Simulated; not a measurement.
# MnFeC4N4: from a guess to a relaxed structure, part 2 of 4

Where does this trial cell of MnFeC4N4 go when cell and atoms are let free?

DFT PBE, scalar-relativistic, plane waves, PAW.

## 3. Rough relaxation on the coarse mesh

input.yaml

```yaml
crystal:
  lattice:
    - [5.93285137, 0.0, 0.0]
    - [0.0, 5.93285137, 0.0]
    - [0.0, 0.0, 5.93285137]
  atoms:
    - { symbol: Mn, position: [0.0, 0.0, 0.0], spin: 4.0 }
    - { symbol: Fe, position: [0.5, 0.5, 0.5], spin: 4.0 }
    - { symbol: C, position: [0.18859478, 0.18859478, 0.18859478] }
    - { symbol: C, position: [0.18859478, 0.81140522, 0.81140522] }
    - { symbol: C, position: [0.81140522, 0.18859478, 0.81140522] }
    - { symbol: C, position: [0.81140522, 0.81140522, 0.18859478] }
    - { symbol: "N", position: [0.30245232, 0.30245232, 0.30245232] }
    - { symbol: "N", position: [0.30245232, 0.69754768, 0.69754768] }
    - { symbol: "N", position: [0.69754768, 0.30245232, 0.69754768] }
    - { symbol: "N", position: [0.69754768, 0.69754768, 0.30245232] }
basis:
  ecutwfc: 420
kpoints:
  mp_grid: { grid: [4, 4, 4] }
hamiltonian:
  xc: pbe
scf:
  occupations: { method: gaussian, width: 0.1 }
  lower_state_search: "off"
output:
  forces: true
  stress: true
  eigenvalues: true
  populations: true
magnetization:
  spin_polarized: true
relax:
  adjacent_minimum: "off"
  f_tol: 0.04
  max_steps: 70
  cell: { stress_tol: 0.4 }
```

Command:

```console
$ dft run input.yaml --threads 1 --pin off --max-ram 2560MiB --backend cpu --events-out ev --progress --plain --runs-dir out
```

What it wrote:

```text
Warning: RAYON_NUM_THREADS=1 ignored (pool sized by the plan → 1); use --threads N
Engine: dft, aarch64-unknown-linux-gnu
Pseudopotentials: kind: paw
Pseudopotential: Mn, paw, valence charge 15, recommended cutoff 420 eV (normal), Mn.paw
Pseudopotential: Fe, paw, valence charge 16, recommended cutoff 420 eV (normal), Fe.paw
Pseudopotential: C, paw, valence charge 4, recommended cutoff 420 eV (normal), C.paw
Pseudopotential: N, paw, valence charge 5, recommended cutoff 420 eV (normal), N.paw
Functional definition: PBE
  parameter kappa = 0.804
  parameter beta = 0.06672455060314922
  exchange = pbe_x(kappa = kappa, mu = beta*pi^2/3)
  correlation = pbe_c(beta = beta)
Crystal: 10 atoms, lattice volume = 208.829 Å³
Basis set: ecut = 420 eV, 4067 PW (Γ), exchange–correlation on 80×80×80 points (8 copies of the dense FFT grid, shifted against one another)
Bands: 48, of which v1, the nominal top of the filled ones, is band 34 counted from 1 (33 counted from 0)
Symmetry: 24 space group operations
Space group: P-43m (ITA 215), of the structure as read, at distance tolerance 5.9e-5 Å
Magnetic group: BNS 215.70 (UNI 1572), of the structure as read, at distance tolerance 5.9e-5 Å
k-points: 10 of 64 (time reversal used)
Non-local potential: Mn, projectors of the file, l = 0: 3, l = 1: 2, l = 2: 3, l = 3: 1
Non-local potential: Fe, projectors of the file, l = 0: 3, l = 1: 2, l = 2: 3, l = 3: 1
Non-local potential: C, projectors of the file, l = 0: 2, l = 1: 2, l = 2: 1
Non-local potential: N, projectors of the file, l = 0: 2, l = 1: 2, l = 2: 1
PAW form: soft (Blöchl's): semilocal exchange-correlation on the pseudo side does not see the compensation charge
PAW one-centre angular grid: Mn, 590 points (default); XC on 64 Gauss nodes
PAW one-centre angular grid: Fe, 590 points (default); XC on 64 Gauss nodes
PAW one-centre angular grid: C, 110 points (default); XC on 64 Gauss nodes
PAW one-centre angular grid: N, 110 points (default); XC on 64 Gauss nodes
Initial density: superposition of atomic densities (chi_scale 0.1, normalization cell, long waves kept (reshape's long-wave potential 0.17 eV rms))
Starting moments: Σ|m| = 8 μB on 2 of 10 sites
Initial wavefunctions: pseudopotential atomic-orbital guess
Functional: x = pbe(κ = 0.804, μ = 0.2195149727645171), c = pbe(β = 0.06672455060314922)
SCF iter   1: F=—  HF=-10927.397227 eV  |F-HF|=—  |Δ(HF+E_count)|=         —  Δρ=1.41e-1 (↑6.05e-2 ↓1.41e-1)  dr2=1.21e2  dr2_m=4.17e0  M=7.000 μB ∫|m|=7.004 μB  β_m=0.30  ethr=3.10e-3  ⟨swp⟩=6.5  Hψ=4097  notcnv=0
preconditioner: auto → none  [metal: Δε(μ)=0.081 eV  Ē_g=10.628 eV  σ=0.100 eV  W_gap=0.39  n_scr=32 (ndim 8)  ℏωp=18.4 eV  f_vac=0.222  D(μ)=6.27/eV (n_scr^D=32)  sad-step TF]
SCF iter   2: F=—  HF=-10925.593986 eV  |F-HF|=—  |Δ(HF+E_count)|=    1.80e0  Δρ=2.32e-1 (↑1.62e-1 ↓2.32e-1)  dr2=2.55e2  dr2_m=2.78e1  M=1.000 μB ∫|m|=1.871 μB  β_m=0.30  ethr=3.10e-3  ⟨swp⟩=4.0  Hψ=2253  notcnv=0  defer=117
SCF iter   3: F=—  HF=-10925.406928 eV  |F-HF|=—  |Δ(HF+E_count)|=   1.87e-1  Δρ=2.14e-1 (↑2.14e-1 ↓1.38e-1)  dr2=3.00e2  dr2_m=1.76e1  M=1.540 μB ∫|m|=3.103 μB  β_m=0.30  ethr=3.10e-3  ⟨swp⟩=4.6  Hψ=2250  notcnv=0  defer=157
SCF iter   4: F=—  HF=-10914.687274 eV  |F-HF|=—  |Δ(HF+E_count)|=    1.07e1  Δρ=2.57e-2 (↑2.57e-2 ↓2.11e-2)  dr2=2.28e0  dr2_m=4.98e-1  M=8.954 μB ∫|m|=8.955 μB  β_m=0.30  ethr=3.10e-3  ⟨swp⟩=3.2  Hψ=2099  notcnv=0  defer=160
Mixer restart at iter 4: flushing history
spin-set hold released at iteration 4 (the charge has settled, or the pull on large starting moments outlasts its swing): the magnetisation degrees of freedom join the quasi-Newton model from the next iteration; the mixer history was flushed
SCF iter   5: F=—  HF=-10914.621942 eV  |F-HF|=—  |Δ(HF+E_count)|=   6.53e-2  Δρ=4.22e-2 (↑2.97e-2 ↓4.22e-2)  dr2=8.84e0  dr2_m=8.56e-1  M=7.467 μB ∫|m|=7.506 μB  β_m=0.26  ethr=3.10e-3  ⟨swp⟩=2.7  Hψ=1428  notcnv=0  defer=116  recentre
SCF iter   6: F=—  HF=-10915.137121 eV  |F-HF|=—  |Δ(HF+E_count)|=   5.15e-1  Δρ=4.47e-2 (↑1.98e-2 ↓4.47e-2)  dr2=1.12e1  dr2_m=6.33e-1  M=9.000 μB ∫|m|=9.003 μB  β_m=0.22  ethr=3.10e-3  ⟨swp⟩=3.8  Hψ=1528  notcnv=0  defer=116
SCF iter   7: F=—  HF=-10914.489798 eV  |F-HF|=—  |Δ(HF+E_count)|=   6.47e-1  Δρ=1.40e-2 (↑1.07e-2 ↓1.40e-2)  dr2=2.25e-1  dr2_m=2.04e-1  M=9.000 μB ∫|m|=9.005 μB  β_m=0.24  ethr=3.10e-3  ⟨swp⟩=2.4  Hψ=1297  notcnv=0  defer=116
SCF iter   8: F=—  HF=-10914.608464 eV  |F-HF|=—  |Δ(HF+E_count)|=   1.19e-1  Δρ=8.56e-3 (↑8.29e-3 ↓8.56e-3)  dr2=4.36e-2  dr2_m=1.15e-1  M=8.985 μB ∫|m|=8.993 μB  β_m=0.32  ethr=3.35e-4  ⟨swp⟩=2.0  Hψ=1526  notcnv=0  defer=116
SCF iter   9: F=—  HF=-10914.646941 eV  |F-HF|=—  |Δ(HF+E_count)|=   3.85e-2  Δρ=6.98e-3 (↑4.17e-3 ↓6.98e-3)  dr2=5.35e-2  dr2_m=4.93e-2  M=9.000 μB ∫|m|=9.012 μB  β_m=0.32  ethr=6.50e-5  ⟨swp⟩=2.3  Hψ=1617  notcnv=0  defer=116
SCF iter  10: F=—  HF=-10914.663277 eV  |F-HF|=—  |Δ(HF+E_count)|=   1.63e-2  Δρ=3.47e-3 (↑2.91e-3 ↓3.47e-3)  dr2=7.14e-3  dr2_m=1.80e-2  M=9.000 μB ∫|m|=9.015 μB  β_m=0.32  ethr=6.50e-5  ⟨swp⟩=2.1  Hψ=1340  notcnv=0  defer=116
SCF iter  11: F=—  HF=-10914.667656 eV  |F-HF|=—  |Δ(HF+E_count)|=   4.38e-3  Δρ=2.21e-3 (↑2.21e-3 ↓2.10e-3)  dr2=4.41e-3  dr2_m=7.85e-3  M=9.000 μB ∫|m|=9.016 μB  β_m=0.58  ethr=1.07e-5  ⟨swp⟩=2.0  Hψ=1198  notcnv=0  defer=116
SCF iter  12: F=—  HF=-10914.669643 eV  |F-HF|=—  |Δ(HF+E_count)|=   1.99e-3  Δρ=1.09e-3 (↑1.09e-3 ↓1.01e-3)  dr2=2.97e-3  dr2_m=1.69e-3  M=9.000 μB ∫|m|=9.018 μB  β_m=0.65  ethr=6.58e-6  ⟨swp⟩=2.3  Hψ=1266  notcnv=0  defer=116
SCF iter  13: F=—  HF=-10914.670015 eV  |F-HF|=—  |Δ(HF+E_count)|=   3.72e-4  Δρ=6.65e-4 (↑3.56e-4 ↓6.65e-4)  dr2=1.87e-3  dr2_m=2.16e-4  M=9.000 μB ∫|m|=9.019 μB  β_m=0.82  ethr=4.43e-6  ⟨swp⟩=1.1  Hψ=846  notcnv=0  defer=116
SCF iter  14: F=—  HF=-10914.669960 eV  |F-HF|=—  |Δ(HF+E_count)|=   5.52e-5  Δρ=5.51e-4 (↑9.78e-5 ↓5.51e-4)  dr2=1.10e-3  dr2_m=1.47e-4  M=9.000 μB ∫|m|=9.020 μB  β_m=0.81  ethr=2.79e-6  ⟨swp⟩=1.0  Hψ=844  notcnv=0  defer=116
SCF iter  15: F=—  HF=-10914.670377 eV  |F-HF|=—  |Δ(HF+E_count)|=   4.17e-4  Δρ=7.70e-4 (↑5.92e-4 ↓7.70e-4)  dr2=4.70e-3  dr2_m=1.09e-4  M=9.000 μB ∫|m|=9.020 μB  β_m=0.51  ethr=1.64e-6  ⟨swp⟩=2.0  Hψ=1281  notcnv=0  defer=116  recentre
SCF iter  16: F=—  HF=-10914.669874 eV  |F-HF|=—  |Δ(HF+E_count)|=   5.03e-4  Δρ=9.97e-5 (↑1.73e-5 ↓9.97e-5)  dr2=3.26e-5  dr2_m=4.41e-6  M=9.000 μB ∫|m|=9.019 μB  β_m=0.56  ethr=1.64e-6  ⟨swp⟩=2.0  Hψ=1234  notcnv=0  defer=116
SCF iter  17: F=—  HF=-10914.669957 eV  |F-HF|=—  |Δ(HF+E_count)|=   8.35e-5  Δρ=1.96e-5 (↑1.27e-5 ↓1.96e-5)  dr2=9.39e-7  dr2_m=3.44e-7  M=9.000 μB ∫|m|=9.019 μB  β_m=0.66  ethr=4.86e-8  ⟨swp⟩=1.9  Hψ=1140  notcnv=0  defer=116
SCF iter  18: F=—  HF=-10914.669958 eV  |F-HF|=—  |Δ(HF+E_count)|=   9.52e-8  Δρ=8.73e-6 (↑8.73e-6 ↓2.56e-6)  dr2=2.12e-7  dr2_m=4.12e-8  M=9.000 μB ∫|m|=9.019 μB  β_m=0.64  ethr=1.40e-9  ⟨swp⟩=2.1  Hψ=1246  notcnv=0  defer=116
SCF iter  19: F=-10914.669958 eV  HF=-10914.669958 eV  |F-HF|=8.17e-8  |Δ(HF+E_count)|=   9.76e-9  Δρ=5.20e-6 (↑2.03e-6 ↓5.20e-6)  dr2=9.87e-8  dr2_m=1.11e-8  M=9.000 μB ∫|m|=9.019 μB  ethr=1.49e-10  ⟨swp⟩=11.9  Hψ=4654  notcnv=0
SCF 1 converged in 19 iterations: F = -10914.669958 eV  dr2 = 9.87e-8
relax step   1: F+E_penalty+E_count = -10914.66995750 eV  Δ(F+E_penalty+E_count) = +0.000e0 eV  max|allowed force component| = 5.925e-1 eV/Å  Δτ_max = 0.0000 Å  P = +1.680 GPa  Ω = 208.829 Å³  (19 SCF iters, dr2 threshold 1.00e-7 eV, accepted)
[... 17 lines left out ...]
relax step   2: F+E_penalty+E_count = -10914.95212814 eV  Δ(F+E_penalty+E_count) = -2.822e-1 eV  max|allowed force component| = 4.794e-1 eV/Å  Δτ_max = 0.0443 Å  P = +0.776 GPa  Ω = 210.841 Å³  energy of the carried Pulay correction = -3.597e-3 eV  (10 SCF iters, dr2 threshold 1.00e-6 eV, accepted)
[... 15 lines left out ...]
relax step   3: F+E_penalty+E_count = -10915.09051291 eV  Δ(F+E_penalty+E_count) = -1.384e-1 eV  max|allowed force component| = 6.029e-2 eV/Å  Δτ_max = 0.0586 Å  P = +0.448 GPa  Ω = 214.302 Å³  energy of the carried Pulay correction = -9.704e-3 eV  (10 SCF iters, dr2 threshold 1.00e-6 eV, accepted)
[... 13 lines left out ...]
relax step   4: F+E_penalty+E_count = -10915.09146405 eV  Δ(F+E_penalty+E_count) = -9.511e-4 eV  max|allowed force component| = 1.498e-2 eV/Å  Δτ_max = 0.0064 Å  P = +0.045 GPa  Ω = 216.694 Å³  energy of the carried Pulay correction = -1.387e-2 eV  (8 SCF iters, dr2 threshold 5.01e-7 eV, accepted)
[... 13 lines left out ...]
relax step   5: F+E_penalty+E_count = -10915.10846217 eV  Δ(F+E_penalty+E_count) = -1.700e-2 eV  max|allowed force component| = 1.591e-2 eV/Å  Δτ_max = 0.0000 Å  P = +0.159 GPa  Ω = 216.694 Å³  stress off target by 1.59e-1 GPa  SCF on the basis re-selected at this cell (its energy is not comparable with the rows above)  (8 SCF iters)
basis re-selected at this cell: Δ(F+E_penalty+E_count) = -1.700e-2 eV, ΔP = +0.114 GPa vs the last step (what re-selecting the basis moved, of the pressure what is left beyond the Pulay correction that the steps carried, after the strain that the cell walked since its last selection, with what the two solves' SCF thresholds leave and, on support functions, any second-order correction that the steps lacked; it is no measure of the basis error at this ecutwfc). The dense FFT grid was sized anew with the basis: this SCF ran on 45×45×45 points, the steps before it on 40×40×40, so part of this shift can come from that change (see relax.cell in the input reference). This SCF's stress stands 1.59e-1 GPa from its target on what of the cell is left free (relax.cell.stress_tol is 4.00e-1 GPa) and its largest allowed force component is 1.59e-2 eV/Å (relax.f_tol is 4.00e-2 eV/Å): within both
SCF converged after 8 iterations
Magnetization: 9.0000 μB (38.0000 up, 29.0000 down)
Absolute magnetization: 9.0160 μB (∫|ρ↑−ρ↓|, with the PAW one-centre terms)
Spin contamination: 0.0437 ħ² per cell (⟨S²⟩ above its minimum at these occupations)
Per-site moments (μB) at R_I (Å): [(3.6422294840432414, 0.8549681635323864), (3.202556404001949, 0.8077944664680966), (0.011713414295955243, 0.4829437616730793), (0.011713414295955198, 0.48294376167307973), (0.01171341429595519, 0.48294376167307973), (0.011713414295955212, 0.48294376167307973), (0.04738248392764597, 0.4829437616730793), (0.04738248392764599, 0.48294376167307973), (0.04738248392764605, 0.48294376167307973), (0.04738248392764599, 0.48294376167307973)]
Free energy (F): -10915.108462 eV
Harris-Foulkes:  -10915.108462 eV  (|F-HF|=2.41e-8)
Internal energy: -10915.062603 eV  (E = F + TS)
E sigma→0 (E₀):  -10915.085533 eV
Entropy (-TS):   -0.045859 eV (-4.586 meV/atom)
Fermi energy:    0.910050 eV
--- Per-component energies (eV) ---
  E_band       = -1206.185520
  E_kinetic    = 1488.712269
  E_local      = -9971.377268  (includes V_loc(G=0)·N_el)
  E_nonlocal   = 775.782664
  E_hartree    = 4008.675951
  E_xc         = -643.677835
  E_vxc        = -812.159515  (∫ρ·V_xc dr)
  E_paw        = -3576.635555  (= ΣΔE_a)
  E_vpaw       = -704.497381  (= ΣTr[D̂ρ^β])
  E_aug_tail   = 0.001343  (compensation charges beyond the density's cutoff)
  E_ewald      = -2996.544172
  E_smearing   = -0.045859  (= −TS)
  E_closure    = 0.000000  (closes the sum)
  Σ components = -10915.108462   (vs F -10915.108462, Δ=0.00e0)
--- Forces (eV/Å), atoms counted from 1 ---
  atom   1  Mn     0.00000000    -0.00000000    -0.00000000
  atom   2  Fe     0.00000000    -0.00000000    -0.00000000
  atom   3  C      0.01590718     0.01590718     0.01590718
  atom   4  C      0.01590718    -0.01590718    -0.01590718
  atom   5  C     -0.01590718     0.01590718    -0.01590718
  atom   6  C     -0.01590718    -0.01590718     0.01590718
  atom   7  N     -0.00848452    -0.00848452    -0.00848452
  atom   8  N     -0.00848452     0.00848452     0.00848452
  atom   9  N      0.00848452    -0.00848452     0.00848452
  atom  10  N      0.00848452     0.00848452    -0.00848452
  max |Σ_I F_I| component: 6.94e-18 eV/Å
--- Stress (GPa, compression-positive) ---
        0.158988      -0.000000      -0.000000
       -0.000000       0.158988       0.000000
       -0.000000       0.000000       0.158988
  P = ⅓ Tr σ = 0.1590 GPa (1.590 kbar)
--- Band table (eV; the first three rows and the last of 20) ---
  k-point 0 ↑: bands = ["-88.7549", "-80.3649", "-54.7852", "-54.7852", "-54.7852", "-49.0891", "-49.0891", "-49.0891", "-17.0124", "-16.8940", "-16.8940", "-16.8940", "-7.5267", "-6.6969", "-6.6969", "-6.6969", "-5.0504", "-4.0653", "-4.0653", "-4.0653", "-3.9691", "-3.9691", "-3.3087", "-3.3087", "-3.3087", "-2.8537", "-2.8537", "-2.8537", "-1.9895", "-1.9895", "-0.9880", "-0.9880", "-0.9140", "-0.9140", "-0.9140", "-0.2015", "-0.2015", "-0.2015", "4.6465", "4.6465", "4.6465", "5.2506", "5.2506", "5.9228", "5.9778", "5.9778", "5.9778", "8.8578"]
[... 3 lines left out ...]
--- Relaxed structure (4 steps of the walk, 4 accepted, 1 SCFs on fresh bases) ---
  F+E_penalty+E_count = -10915.10846217 eV   max|allowed force component| = 1.591e-2 eV/Å   (the final SCF, on the basis selected at the relaxed cell)
  cell:  # Å, volume = 216.6941 Å³
    - [6.00642018344064, 1.2839532962581572e-34, -5.713592168348799e-33]
    - [1.2839532962581572e-34, 6.00642018344064, 1.6145712700446326e-32]
    - [-5.970382827600431e-33, 1.6145712700446326e-32, 6.00642018344064]
  atoms:
    - { symbol: Mn, position: [1.7543572570335483e-19, 5.043777113971405e-19, 2.046750133205788e-19] }
    - { symbol: Fe, position: [0.49999999999999994, 0.49999999999999994, 0.49999999999999994] }
    - { symbol: C, position: [0.19922766853146823, 0.19922766853146823, 0.19922766853146823] }
    - { symbol: C, position: [0.19922766853146823, 0.8007723314685319, 0.8007723314685319] }
    - { symbol: C, position: [0.8007723314685319, 0.19922766853146823, 0.8007723314685319] }
    - { symbol: C, position: [0.8007723314685319, 0.8007723314685319, 0.19922766853146823] }
    - { symbol: N, position: [0.31176491117266736, 0.31176491117266736, 0.3117649111726674] }
    - { symbol: N, position: [0.31176491117266736, 0.6882350888273325, 0.6882350888273325] }
    - { symbol: N, position: [0.6882350888273325, 0.31176491117266736, 0.6882350888273325] }
    - { symbol: N, position: [0.6882350888273325, 0.6882350888273325, 0.31176491117266736] }
--- Löwdin populations: 10 sites ---
  site symbol       q [e]    m [muB]
     0     Mn     13.8279     4.2878
     1     Fe     14.7705     3.5343
     2      C      4.1549     0.0962
     3      C      4.1549     0.0962
     4      C      4.1549     0.0962
     5      C      4.1549     0.0962
     6      N      5.2904     0.1578
     7      N      5.2904     0.1578
     8      N      5.2904     0.1578
     9      N      5.2904     0.1578
  spilling = 0.009263 (of n_electrons = 67.000000)
```

Wall time 2.3 min (1 thread of Arm Neoverse V1, shared host); peak memory 0.54 GiB.

Relaxation path:

| step | energy from step 1 (eV/cell) | largest force component (eV/Å) | pressure (GPa) | volume (Å³) |
| --- | --- | --- | --- | --- |
| 1 | 0.0000 | 0.5925 | 1.68 | 208.83 |
| 2 | -0.2822 | 0.4794 | 0.78 | 210.84 |
| 3 | -0.4206 | 0.0603 | 0.45 | 214.30 |
| 4 | -0.4215 | 0.0150 | 0.04 | 216.69 |
| 5 | -0.4385 | 0.0159 | 0.16 | 216.69 |

Step 1 is the start. Step 5 repeats the geometry before it on a plane-wave basis chosen anew for that cell, so its energy need not be comparable with the rows above.

|  | before | after | change |
| --- | --- | --- | --- |
| a (Å) | 5.933 | 6.006 | +1.2 % |
| b (Å) | 5.933 | 6.006 | +1.2 % |
| c (Å) | 5.933 | 6.006 | +1.2 % |
| volume (Å³/atom) | 20.88 | 21.67 | +3.8 % |
| shortest distance (Å) | 1.170 | 1.171 | +0.1 % |
| space group (0.01 Å) | P-43m | P-43m | same |

The run keeps the 24 symmetry operations of the start, so it could not have lowered the symmetry.

Site by site:

```
atom  moment in the atom's sphere (μB)  Löwdin electrons
 Mn1                              3.64             13.83
 Fe2                              3.20             14.77
  C3                              0.01              4.15
  C4                              0.01              4.15
  C5                              0.01              4.15
  C6                              0.01              4.15
  N7                              0.05              5.29
  N8                              0.05              5.29
  N9                              0.05              5.29
 N10                              0.05              5.29
```

The Löwdin counts miss 0.62 of the 67 electrons, which the atomic orbitals do not span, so they are no charges.

(Continued in part 3 of 4.)
